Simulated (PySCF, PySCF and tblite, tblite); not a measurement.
# C6H2N2S: telling isomers apart by computed NMR, part 3 of 3

PySCF and tblite. Atoms count from 0. Earlier steps stand in the parts before.

## 17. Shieldings, isomer D, conformer 1: OPBE/pcSseg-1 in acetonitrile

The job: settings as JSON, then the geometry in Å.

```
{"job": {"xc": "OPBE", "basis": "pcSseg-1", "solvent": "acetonitrile", "kind": "nmr", "pop": false}, "charge": 0, "multiplicity": 1}
C      2.824905    -0.757956    -1.432889
C      1.814246    -0.644082    -0.790566
C      0.617378    -0.496275    -0.043031
C     -0.376506     0.479680    -0.319855
C     -1.409980     0.373077     0.572252
C     -2.585627     1.141670     0.650389
N     -3.551004     1.765822     0.721696
S     -1.086188    -0.912653     1.680859
N      0.360582    -1.283077     0.978701
H      3.715198    -0.862980    -1.993647
H     -0.317578     1.199443    -1.121570
```

The log of the run:

```text
coarse grid: 11504 points
cycle   1  E = -737.1038368889  dE =  1.562e+00  |g| = 5.503e-01  |ddm| = 4.175e+00
cycle   2  E = -736.8665084462  dE =  2.373e-01  |g| = 1.108e+00  |ddm| = 1.922e+00
cycle   3  E = -737.1553762083  dE = -2.889e-01  |g| = 3.262e-01  |ddm| = 1.413e+00
cycle   4  E = -737.1784411292  dE = -2.306e-02  |g| = 8.202e-02  |ddm| = 3.058e-01
cycle   5  E = -737.1800358368  dE = -1.595e-03  |g| = 3.563e-02  |ddm| = 1.340e-01
cycle   6  E = -737.1803600944  dE = -3.243e-04  |g| = 1.196e-02  |ddm| = 4.493e-02
cycle   7  E = -737.1803913291  dE = -3.123e-05  |g| = 3.752e-03  |ddm| = 1.389e-02
cycle   8  E = -737.1803940245  dE = -2.695e-06  |g| = 1.842e-03  |ddm| = 4.502e-03
final grid: 111728 points
cycle   9  E = -737.2077816651  dE = -1.468e-04  |g| = 1.511e-02  |ddm| = 1.591e-01
cycle  10  E = -737.2074848631  dE =  2.968e-04  |g| = 3.512e-02  |ddm| = 6.026e-02
cycle  11  E = -737.2078448774  dE = -3.600e-04  |g| = 5.456e-03  |ddm| = 4.109e-02
cycle  12  E = -737.2078524035  dE = -7.526e-06  |g| = 1.520e-03  |ddm| = 5.849e-03
cycle  13  E = -737.2078528206  dE = -4.170e-07  |g| = 8.447e-04  |ddm| = 1.745e-03
cycle  14  E = -737.2078529865  dE = -1.659e-07  |g| = 1.749e-04  |ddm| = 8.730e-04
cycle  15  E = -737.2078529931  dE = -6.630e-09  |g| = 6.474e-05  |ddm| = 2.601e-04
cycle  16  E = -737.2078529939  dE = -8.297e-10  |g| = 3.079e-05  |ddm| = 8.540e-05
converged SCF energy = -737.2078529939

GIAO shielding tensors (ppm)
atom      isotropic    diamagn.    paramagn.     s11        s22        s33       span
  0 C      100.084     254.095    -154.011     34.957     49.988    215.307    180.350
  1 C      108.763     239.397    -130.634     19.377     19.961    286.951    267.574
  2 C       43.257     255.199    -211.942    -16.925     38.185    108.513    125.437
  3 C       49.615     247.286    -197.671    -19.792     31.858    136.779    156.571
  4 C       56.406     263.640    -207.234    -25.162     56.627    137.752    162.914
  5 C       71.600     256.203    -184.602    -37.505    -30.706    283.012    320.518
  6 N      -42.574     341.007    -383.581   -185.810   -140.746    198.834    384.644
  7 S       81.391    1054.677    -973.286    -55.132    110.694    188.612    243.744
  8 N      -75.629     324.979    -400.608   -328.494   -101.622    203.230    531.724
  9 H       27.961      33.457      -5.496     23.476     24.229     36.177     12.701
 10 H       23.441      30.968      -7.527     20.435     22.918     26.969      6.534
```

Run time: 15 s. Hardware: 1 thread of Intel Xeon Platinum 8488C, shared host.

In short: HOMO -6.69 eV, LUMO -3.16 eV; dipole 3.39 D.

## 18. Boltzmann average, isomer D: properties at OPBE/pcSseg-1 in acetonitrile

The job: settings as JSON, then the geometry in Å.

```
{"job": {"study": "conf", "smiles": "C#Cc1cc(C#N)sn1", "search": {"seed": 1063, "n_embed": 45, "ff_keep": 10, "window": 2.5, "nmax": 4, "temps": [250, 298.15, 350], "t_ref": 298.15, "order": 0.002}, "level": {"nmr": {"xc": "OPBE", "basis": "pcSseg-1", "solvent": "acetonitrile"}, "alter": {"geometry": "GFN1-xTB"}, "change": "OPBE/pcSseg-1; solvent acetonitrile; GFN1-xTB geometries"}, "kind": "conf"}, "charge": 0, "multiplicity": 1}
C      2.824905    -0.757956    -1.432889
C      1.814246    -0.644082    -0.790566
C      0.617378    -0.496275    -0.043031
C     -0.376506     0.479680    -0.319855
C     -1.409980     0.373077     0.572252
C     -2.585627     1.141670     0.650389
N     -3.551004     1.765822     0.721696
S     -1.086188    -0.912653     1.680859
N      0.360582    -1.283077     0.978701
H      3.715198    -0.862980    -1.993647
H     -0.317578     1.199443    -1.121570
```

The log of the run:

```text
conformer  sym    E(xTB)   E(DFT)   G(298.15 K)  weight  dipole/D
    1     Cs      0.000    0.000    0.000   1.0000    3.392

mean shielding (ppm) by class
class atoms           250 K   298.15 K      350 K
  0 C  0            100.084    100.084    100.084
  1 C  1            108.763    108.763    108.763
  2 C  2             43.258     43.258     43.258
  3 C  3             49.615     49.615     49.615
  4 C  4             56.406     56.406     56.406
  5 C  5               71.6       71.6       71.6
  6 N  6            -42.574    -42.574    -42.574
  7 S  7             81.391     81.391     81.391
  8 N  8            -75.629    -75.629    -75.629
  9 H  9             27.961     27.961     27.961
 10 H  10            23.441     23.441     23.441
```

It took 15 s on 1 thread of Intel Xeon Platinum 8488C, shared host. This counts the runs that the step sums up.

Against the first level, at 298 K (shieldings, ppm; largest changes first):

| atoms | CAM-B3LYP/pcSseg-1 in benzene | OPBE/pcSseg-1 in acetonitrile | change |
| --- | --- | --- | --- |
| S7 | 42 | 81 | +40 |
| N8 | -111.7 | -75.6 | +36.1 |
| N6 | -68.1 | -42.6 | +25.5 |
| C4 | 32.4 | 56.4 | +24.0 |
| C2 | 28.1 | 43.3 | +15.1 |
| C3 | 38.1 | 49.6 | +11.5 |
| C0 | 94.6 | 100.1 | +5.5 |
| C1 | 103.7 | 108.8 | +5.1 |
| C5 | 67.5 | 71.6 | +4.1 |
| H9 | 28.72 | 27.96 | -0.76 |

Weights: from CAM-B3LYP/pcSseg-1 in benzene energies 1: 100 %; from OPBE/pcSseg-1 in acetonitrile energies 1: 100 % (with a dispersion term where the level has one and the same thermal terms, so they don't follow from the SCF energies alone). Times: 25 s and 15 s.

## 19. Shieldings, isomer D, conformer 1: PBE0/MINI

The job: settings as JSON, then the geometry in Å.

```
{"job": {"xc": "PBE0", "basis": "MINI", "kind": "nmr", "pop": false}, "charge": 0, "multiplicity": 1}
C      2.814291    -0.758334    -1.424604
C      1.805308    -0.643899    -0.784271
C      0.613558    -0.491162    -0.045729
C     -0.372468     0.485094    -0.328723
C     -1.407914     0.375673     0.567938
C     -2.575480     1.135990     0.648807
N     -3.537787     1.756392     0.721524
S     -1.063141    -0.923415     1.674872
N      0.347164    -1.275647     0.981208
H      3.697024    -0.860373    -1.982475
H     -0.315130     1.202352    -1.126208
```

The log of the run:

```text
coarse grid: 11504 points
cycle   1  E = -732.0865871299  dE =  2.125e+00  |g| = 5.290e-01  |ddm| = 6.526e+00
cycle   2  E = -731.8280692401  dE =  2.585e-01  |g| = 1.091e+00  |ddm| = 2.206e+00
cycle   3  E = -732.1795848455  dE = -3.515e-01  |g| = 8.305e-02  |ddm| = 1.490e+00
cycle   4  E = -732.1816303639  dE = -2.046e-03  |g| = 4.594e-02  |ddm| = 2.536e-01
cycle   5  E = -732.1822647937  dE = -6.344e-04  |g| = 2.544e-02  |ddm| = 1.129e-01
cycle   6  E = -732.1824513128  dE = -1.865e-04  |g| = 6.035e-03  |ddm| = 3.887e-02
cycle   7  E = -732.1824636467  dE = -1.233e-05  |g| = 1.516e-03  |ddm| = 1.076e-02
cycle   8  E = -732.1824641851  dE = -5.384e-07  |g| = 8.006e-04  |ddm| = 2.888e-03
final grid: 111728 points
cycle   9  E = -732.1834766435  dE = -9.089e-06  |g| = 3.042e-03  |ddm| = 1.807e-02
cycle  10  E = -732.1834717104  dE =  4.933e-06  |g| = 5.147e-03  |ddm| = 1.221e-02
cycle  11  E = -732.1834797057  dE = -7.995e-06  |g| = 9.950e-04  |ddm| = 7.260e-03
cycle  12  E = -732.1834800132  dE = -3.075e-07  |g| = 1.536e-04  |ddm| = 1.553e-03
cycle  13  E = -732.1834800175  dE = -4.367e-09  |g| = 1.011e-04  |ddm| = 3.612e-04
cycle  14  E = -732.1834800209  dE = -3.328e-09  |g| = 1.465e-05  |ddm| = 1.777e-04
cycle  15  E = -732.1834800209  dE = -4.752e-11  |g| = 1.008e-05  |ddm| = 4.162e-05
converged SCF energy = -732.1834800209

GIAO shielding tensors (ppm)
atom      isotropic    diamagn.    paramagn.     s11        s22        s33       span
  0 C      152.332     260.645    -108.312    105.296    121.498    230.203    124.908
  1 C      172.814     257.692     -84.878    109.847    118.253    290.341    180.494
  2 C      114.990     241.306    -126.317     56.971    130.324    157.674    100.703
  3 C      110.177     243.725    -133.548     47.669     90.243    192.620    144.951
  4 C      101.928     244.521    -142.592      7.665    111.596    186.524    178.859
  5 C      147.371     259.518    -112.148     73.965     74.341    293.807    219.842
  6 N      -40.951     316.861    -357.812   -188.239   -136.973    202.359    390.598
  7 S      342.354    1049.097    -706.742    168.802    353.436    504.825    336.023
  8 N      -96.222     308.282    -404.504   -567.046    -42.798    321.178    888.223
  9 H       26.197      26.108       0.089     20.910     22.204     35.477     14.566
 10 H       21.935      25.948      -4.014     17.273     23.101     25.430      8.157
```

Run time: 4.1 s. Hardware: 1 thread of Intel Xeon Platinum 8488C, shared host.

Key values: HOMO -10.04 eV, LUMO -4.33 eV; dipole 1.96 D.

The input is unsound on purpose (minimal or split-valence basis without polarisation functions), so these values are not to be used.

## 20. The ensemble, isomer D: properties at PBE0/MINI (faulty)

The job: settings as JSON, then the geometry in Å.

```
{"job": {"study": "conf", "smiles": "C#Cc1cc(C#N)sn1", "search": {"seed": 1063, "n_embed": 45, "ff_keep": 10, "window": 2.5, "nmax": 4, "temps": [250, 298.15, 350], "t_ref": 298.15, "order": 0.002}, "level": {"nmr": {"xc": "PBE0", "basis": "MINI"}, "change": "minimal or split-valence basis without polarisation functions"}, "kind": "conf"}, "charge": 0, "multiplicity": 1}
C      2.814291    -0.758334    -1.424604
C      1.805308    -0.643899    -0.784271
C      0.613558    -0.491162    -0.045729
C     -0.372468     0.485094    -0.328723
C     -1.407914     0.375673     0.567938
C     -2.575480     1.135990     0.648807
N     -3.537787     1.756392     0.721524
S     -1.063141    -0.923415     1.674872
N      0.347164    -1.275647     0.981208
H      3.697024    -0.860373    -1.982475
H     -0.315130     1.202352    -1.126208
```

The log of the run:

```text
conformer  sym    E(xTB)   E(DFT)   G(298.15 K)  weight  dipole/D
    1     Cs      0.000    0.000    0.000   1.0000    1.962

mean shielding (ppm) by class
class atoms           250 K   298.15 K      350 K
  0 C  0            152.332    152.332    152.332
  1 C  1            172.814    172.814    172.814
  2 C  2             114.99     114.99     114.99
  3 C  3            110.177    110.177    110.177
  4 C  4            101.928    101.928    101.928
  5 C  5            147.371    147.371    147.371
  6 N  6            -40.951    -40.951    -40.951
  7 S  7            342.354    342.354    342.354
  8 N  8            -96.222    -96.222    -96.222
  9 H  9             26.197     26.197     26.197
 10 H  10            21.935     21.935     21.935
```

Wall time 4.2 s (1 thread of Intel Xeon Platinum 8488C, shared host). This counts the runs that the step sums up.

These numbers rest on a deliberate fault (minimal or split-valence basis without polarisation functions) and serve as a test alone.

Against the first level, at 298 K (shieldings, ppm; largest changes first):

| atoms | CAM-B3LYP/pcSseg-1 in benzene | PBE0/MINI (faulty) | change |
| --- | --- | --- | --- |
| S7 | 42 | 342 | +301 |
| C2 | 28.1 | 115.0 | +86.9 |
| C5 | 67.5 | 147.4 | +79.8 |
| C3 | 38.1 | 110.2 | +72.1 |
| C4 | 32.4 | 101.9 | +69.5 |
| C1 | 103.7 | 172.8 | +69.1 |
| C0 | 94.6 | 152.3 | +57.7 |
| N6 | -68.1 | -41.0 | +27.1 |
| N8 | -111.7 | -96.2 | +15.5 |
| H9 | 28.72 | 26.20 | -2.52 |

Weights: from CAM-B3LYP/pcSseg-1 in benzene energies 1: 100 %; from PBE0/MINI energies 1: 100 % (with a dispersion term where the level has one and the same thermal terms, so they don't follow from the SCF energies alone). Times: 25 s and 4.2 s.

## 21. Which isomer fits the signals?

The job: settings as JSON, then the geometry in Å.

```
{"job": {"study": "set", "relation": "regioisomers", "members": [{"smiles": "[CH:1]#[C:2][c:3]1[n:4][s:5][cH:6][c:7]1[C:8]#[N:9]"}, {"smiles": "[CH:1]#[C:2][c:3]1[s:4][n:5][cH:6][c:7]1[C:8]#[N:9]"}, {"smiles": "[CH:1]#[C:2][c:3]1[cH:4][c:5]([C:6]#[N:7])[n:8][s:9]1"}, {"smiles": "[CH:1]#[C:2][c:3]1[cH:4][c:5]([C:6]#[N:7])[s:8][n:9]1"}, {"smiles": "[CH:1]#[C:2][c:3]1[cH:4][s:5][n:6][c:7]1[C:8]#[N:9]"}], "charge": 0, "search": {"seed": 1063, "n_embed": 45, "ff_keep": 10, "window": 2.5, "nmax": 4, "temps": [250, 298.15, 350], "t_ref": 298.15, "order": 0.002}, "level": {"nmr": {"xc": "CAM-B3LYP", "basis": "pcSseg-1", "solvent": "benzene"}}, "dp4": {"C": [2.0, 10], "H": [0.2, 10]}, "second_levels": [{"nmr": {"xc": "OPBE", "basis": "pcSseg-1", "solvent": "acetonitrile"}, "wide": true, "alter": {"geometry": "GFN1-xTB"}, "change": "OPBE/pcSseg-1; solvent acetonitrile; GFN1-xTB geometries"}, {"nmr": {"xc": "PBE0", "basis": "MINI"}, "bad": "minimal or split-valence basis without polarisation functions", "change": "minimal or split-valence basis without polarisation functions"}], "kind": "set"}, "charge": 0, "multiplicity": 1}
C      2.645107    -0.898067     0.277475
C      1.448952    -0.830226     0.199082
C      0.049773    -0.708029     0.101107
N     -0.743893    -1.746500     0.202060
S     -2.307042    -1.334976     0.053264
C     -1.979641     0.329605    -0.163462
C     -0.624396     0.541464    -0.114716
C      0.023380     1.779553    -0.252623
N      0.562707     2.784822    -0.364350
H      3.689763    -0.964307     0.347263
H     -2.759286     1.049333    -0.311063
```

The log of the run:

```text
isomer  G rel   conformers  SMILES
A     1.130      1   C#Cc1nscc1C#N
B     0.000      1   C#Cc1sncc1C#N
C     2.129      1   C#Cc1cc(C#N)ns1
D     3.072      1   C#Cc1cc(C#N)sn1
E     2.344      1   C#Cc1csnc1C#N

signals of isomer D at the second level: probabilities [0.0, 0.0, 0.0, 1.0, 0.0]

signals of isomer D at the second level: probabilities [0.0, 0.0, 0.44329, 0.55671, 0.0]
```

The 5 candidates (regioisomers), with energies and dipoles from their ensembles above, at 298 K; shieldings at CAM-B3LYP/pcSseg-1 in benzene:

| isomer | SMILES | conformers | ΔE | ΔG | μ rms (D) |
| --- | --- | --- | --- | --- | --- |
| A | C#Cc1nscc1C#N | 1 | 1.19 | 1.13 | 3.08 |
| B | C#Cc1sncc1C#N | 1 | 0.00 | 0.00 | 3.39 |
| C | C#Cc1cc(C#N)ns1 | 1 | 2.15 | 2.13 | 6.05 |
| D | C#Cc1cc(C#N)sn1 | 1 | 3.10 | 3.07 | 3.07 |
| E | C#Cc1csnc1C#N | 1 | 2.41 | 2.34 | 5.94 |

Energies in kcal/mol.

The signals of isomer D, computed at a second level (OPBE/pcSseg-1 in acetonitrile on GFN1-xTB geometries), stand in for a spectrum. The test takes 6 C values, 2 H values (hydrogens on carbon alone). Each candidate's shieldings are matched to them as sorted lists by a straight-line fit, or by a shift alone where signals are few or close (slope 1; a small slope inflates the errors), and the errors are weighed by Student-t tails (C: width 2.0 ppm, H: width 0.2 ppm).

| candidate | C slope | C mean error | C largest | H slope | H mean error | H largest | P(C) | P(H) | P(all) |
| --- | --- | --- | --- | --- | --- | --- | --- | --- | --- |
| A | 1.29 | 7.9 | 19.0 | 1.00 | 0.73 | 0.73 | 0.0 | 0.0 | 0.0 |
| B | 1.22 | 12.6 | 21.7 | 1.00 | 0.26 | 0.26 | 0.0 | 31.2 | 0.0 |
| C | 1.18 | 6.0 | 12.0 | 1.00 | 0.33 | 0.33 | 0.0 | 10.1 | 0.0 |
| D | 1.20 | 2.3 | 5.7 | 1.00 | 0.21 | 0.21 | 100.0 | 58.3 | 100.0 |
| E | 1.25 | 5.5 | 9.9 | 1.00 | 0.53 | 0.53 | 0.0 | 0.4 | 0.0 |

Errors in ppm, probabilities in per cent.

The signals of isomer D, computed at a second level (PBE0/MINI), stand in for a spectrum. The test takes 6 C values, 2 H values (hydrogens on carbon alone). Each candidate's shieldings are matched to them as sorted lists by a straight-line fit, or by a shift alone where signals are few or close (slope 1; a small slope inflates the errors), and the errors are weighed by Student-t tails (C: width 2.0 ppm, H: width 0.2 ppm). That second level is unsound on purpose: minimal or split-valence basis without polarisation functions.

| candidate | C slope | C mean error | C largest | H slope | H mean error | H largest | P(C) | P(H) | P(all) |
| --- | --- | --- | --- | --- | --- | --- | --- | --- | --- |
| A | 1.22 | 9.5 | 22.3 | 1.00 | 0.86 | 0.86 | 0.0 | 0.0 | 0.0 |
| B | 1.21 | 10.4 | 24.8 | 1.00 | 0.13 | 0.13 | 0.0 | 69.3 | 0.0 |
| C | 1.16 | 5.0 | 8.9 | 1.00 | 0.20 | 0.20 | 8.8 | 27.3 | 44.3 |
| D | 1.14 | 4.5 | 10.7 | 1.00 | 0.34 | 0.34 | 91.2 | 3.3 | 55.7 |
| E | 1.20 | 6.1 | 12.1 | 1.00 | 0.66 | 0.66 | 0.0 | 0.0 | 0.0 |

Errors in ppm, probabilities in per cent.

## 22. Outcome

What follows sums up all 3 parts.

| quantity | value |
| --- | --- |
| conformers, isomer A | 1; the first in weight is no. 1 (Cs), 100 % at 298 K |
| root-mean-square dipole, isomer A | 3.08 D |
| averaged ¹³C shifts, isomer A (CAM-B3LYP/pcSseg-1 in benzene) | 179.1, 159.9, 120.9, 119.9, 95.0, 79.8 ppm |
| averaged ¹H shifts, isomer A (CAM-B3LYP/pcSseg-1 in benzene) | 9.24, 3.26 ppm |
| conformers, isomer B | 1; the first in weight is no. 1 (Cs), 100 % at 298 K |
| root-mean-square dipole, isomer B | 3.39 D |
| averaged ¹³C shifts, isomer B (CAM-B3LYP/pcSseg-1 in benzene) | 176.8, 167.7, 121.3, 119.9, 115.9, 73.3 ppm |
| averaged ¹H shifts, isomer B (CAM-B3LYP/pcSseg-1 in benzene) | 8.54, 4.54 ppm |
| conformers, isomer C | 1; the first in weight is no. 1 (Cs), 100 % at 298 K |
| root-mean-square dipole, isomer C | 6.05 D |
| averaged ¹³C shifts, isomer C (CAM-B3LYP/pcSseg-1 in benzene) | 168.0, 148.0, 144.3, 121.4, 108.0, 74.8 ppm |
| averaged ¹H shifts, isomer C (CAM-B3LYP/pcSseg-1 in benzene) | 7.94, 4.08 ppm |
| conformers, isomer D | 1; the first in weight is no. 1 (Cs), 100 % at 298 K |
| root-mean-square dipole, isomer D | 3.07 D |
| averaged ¹³C shifts, isomer D (CAM-B3LYP/pcSseg-1 in benzene) | 157.4, 153.1, 147.4, 118.0, 90.9, 81.8 ppm |
| averaged ¹H shifts, isomer D (CAM-B3LYP/pcSseg-1 in benzene) | 8.00, 3.05 ppm |
| conformers, isomer E | 1; the first in weight is no. 1 (Cs), 100 % at 298 K |
| root-mean-square dipole, isomer E | 5.94 D |
| averaged ¹³C shifts, isomer E (CAM-B3LYP/pcSseg-1 in benzene) | 173.7, 151.9, 133.1, 120.4, 98.2, 76.8 ppm |
| averaged ¹H shifts, isomer E (CAM-B3LYP/pcSseg-1 in benzene) | 8.98, 3.40 ppm |
| lowest in free energy | isomer B |
| signals of D (OPBE/pcSseg-1 in acetonitrile on GFN1-xTB geometries) | best fit D, 100 % |
| signals of D (PBE0/MINI), unsound level | best fit D, 56 % |

**Reading.** The search found one conformer for isomer A in the window, so the averages are its own values. The search found one conformer for isomer B in the window, so the averages are its own values. The search found one conformer for isomer C in the window, so the averages are its own values. The search found one conformer for isomer D in the window, so the averages are its own values. The search found one conformer for isomer E in the window, so the averages are its own values. Going from CAM-B3LYP/pcSseg-1 in benzene to OPBE/pcSseg-1 in acetonitrile moves S7 of isomer D most, by 40 ppm of raw shielding (the geometries differ too). The level with a deliberate fault (minimal or split-valence basis without polarisation functions) differs from the sound values by up to 300.8 ppm; the change from CAM-B3LYP/pcSseg-1 in benzene to PBE0/MINI (faulty) is part of that gap. The test names the right isomer, D, with 100 %. The test names the right isomer, D, with 56 % on the faulty level. Carbon and hydrogen point to different candidates. The stand-in spectrum is computed, so it shares conformers and some errors with the candidates; a measured one would test harder.
